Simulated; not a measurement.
# CH7FN2Si: vertical spin-state energies, by script

Which spin state of CH7FN2Si lies lowest at this geometry? The task is vertical spin-state energies, for CH7FN2Si. SMILES: C[Si](N)(N)F.

Program: an electronic-structure code, driven from Python. Level of theory: Hartree-Fock/6-31G*. These are calculated values, not measurements.

## Step 1: Starting point

Bond lengths: C1–Si2 1.766 Å, Si2–N3 1.648 Å, Si2–N4 1.675 Å, Si2–F5 1.604 Å, C1–H6 1.157 Å, C1–H7 1.087 Å, C1–H8 1.087 Å, N3–H9 0.978 Å, N3–H10 1.062 Å, N4–H11 0.981 Å, N4–H12 1.073 Å. Angles (14 of 18 angles, heavy atoms first): C1–Si2–N3 115.1°, C1–Si2–N4 115.5°, C1–Si2–F5 114.9°, N3–Si2–N4 94.6°, N3–Si2–F5 107.4°, N4–Si2–F5 107.2°, Si2–C1–H6 112.8°, Si2–C1–H7 116.0°, Si2–C1–H8 113.3°, Si2–N3–H9 111.2°, Si2–N3–H10 106.7°, Si2–N4–H11 109.1°, Si2–N4–H12 104.8°, H6–C1–H7 104.8°.

No structure file is read: the coordinates are typed or built in the script.

## Step 2: Script

Input file ch7fn2si_spin.py:

```python
"""Vertical spin-state energies of CH7FN2Si."""

import warnings

import dft as az

BASIS_SET = "6-31G*"
XC = "hf"

warnings.simplefilter("ignore", az.DeckWarning)

geometry_ang = [
    ("C", (-0.9607, 1.1633, 0.6081)),
    ("Si", (-0.0465, 0.0038, -0.36)),
    ("N", (1.5659, 0.3183, -0.4898)),
    ("N", (0.1651, -1.5057, 0.3347)),
    ("F", (-0.61, -0.2308, -1.8428)),
    ("H", (-1.0114, 2.2112, 0.1212)),
    ("H", (-0.5888, 1.342, 1.6135)),
    ("H", (-2.0165, 0.917, 0.6895)),
    ("H", (1.9672, -0.1889, -1.2232)),
    ("H", (2.0287, -0.0972, 0.371)),
    ("H", (0.4101, -2.1499, -0.3641)),
    ("H", (-0.8261, -1.8383, 0.576)),
]
ch7fn2si = az.Crystal.molecule()
for symbol, xyz in geometry_ang:
    ch7fn2si = ch7fn2si.atom(symbol, xyz)

calc = (
    ch7fn2si.calculation()
    .basis(gaussian=BASIS_SET)
    .functional(XC)
)
found = {}
for unpaired in [0, 2]:
    data = calc.spin("collinear", total=unpaired).run(threads=1).report
    s = unpaired / 2
    found[unpaired] = data["free_energy_ev"]
    print(f"2S+1 = {unpaired + 1}: E = {found[unpaired]:.5f} eV, <S^2> = {abs(data['mean_field']['state']['spin_squared']):.3f} (pure state {s * (s + 1):.2f})")
lowest = min(found, key=found.get)
for unpaired, e in found.items():
    print(f"multiplicity {unpaired + 1}: {96.485332 * (e - found[lowest]):.1f} kJ/mol above the lowest")
```

## Step 3: The calls as engine input

The engine receives this input (first run):

```yaml
crystal:
  periodic: [false, false, false]
  atoms:
    - { symbol: C, position_ang: [-0.9607, 1.1633, 0.6081] }
    - { symbol: Si, position_ang: [-0.0465, 0.0038, -0.36] }
    - { symbol: "N", position_ang: [1.5659, 0.3183, -0.4898] }
    - { symbol: "N", position_ang: [0.1651, -1.5057, 0.3347] }
    - { symbol: F, position_ang: [-0.61, -0.2308, -1.8428] }
    - { symbol: H, position_ang: [-1.0114, 2.2112, 0.1212] }
    - { symbol: H, position_ang: [-0.5888, 1.342, 1.6135] }
    - { symbol: H, position_ang: [-2.0165, 0.917, 0.6895] }
    - { symbol: H, position_ang: [1.9672, -0.1889, -1.2232] }
    - { symbol: H, position_ang: [2.0287, -0.0972, 0.371] }
    - { symbol: H, position_ang: [0.4101, -2.1499, -0.3641] }
    - { symbol: H, position_ang: [-0.8261, -1.8383, 0.576] }
basis:
  gaussian:
    orbitals: "6-31G*"
hamiltonian:
  xc: hf
magnetization:
  spin_polarized: true
  initial_magnetization: 0.0
```

## Step 4: Running it

Command:

```
$ python ch7fn2si_spin.py
```

Log:

```text
2S+1 = 1: E = -14674.72324 eV, <S^2> = 0.000 (pure state 0.00)
2S+1 = 3: E = -14667.83610 eV, <S^2> = 2.008 (pure state 2.00)
multiplicity 1: 0.0 kJ/mol above the lowest
multiplicity 3: 664.5 kJ/mol above the lowest
```

It took 6.4 s on 1 thread of AMD EPYC 9R45 (Zen 5), shared host; peak memory 0.28 GiB.

## Step 5: Inputs of later runs

The engine's inputs for the other runs:

Run 2, against run 1:

```diff
@@ -23 +23 @@
-  initial_magnetization: 0.0
+  initial_magnetization: 2.0
```

Lines on the test bed's own set-up are left out of the output.

## Step 6: The runs side by side

From the records of these 2 runs:

```
run  2S+1  energy from run 1 (eV)  <S²>  SCF cycles  CPU time (s)
  1     1                  0.0000  0.00          11             1
  2     3                  6.8871  2.01         162             5
```

## Step 7: Summary of results

| quantity | value |
| --- | --- |
| runs compared | 2 |
| lowest | run 1 (2S+1 = 1) |
| next above it by | 6.887 eV |

**Reading.** In order: multiplicity 1 (+0.00 eV) and multiplicity 3 (+6.89 eV), all at the one geometry. Caveats:
- The geometry is a force-field or estimated start, not a minimum of this method, and the basis set is short of its limit. All parts are taken at fixed geometry, without zero-point energy.
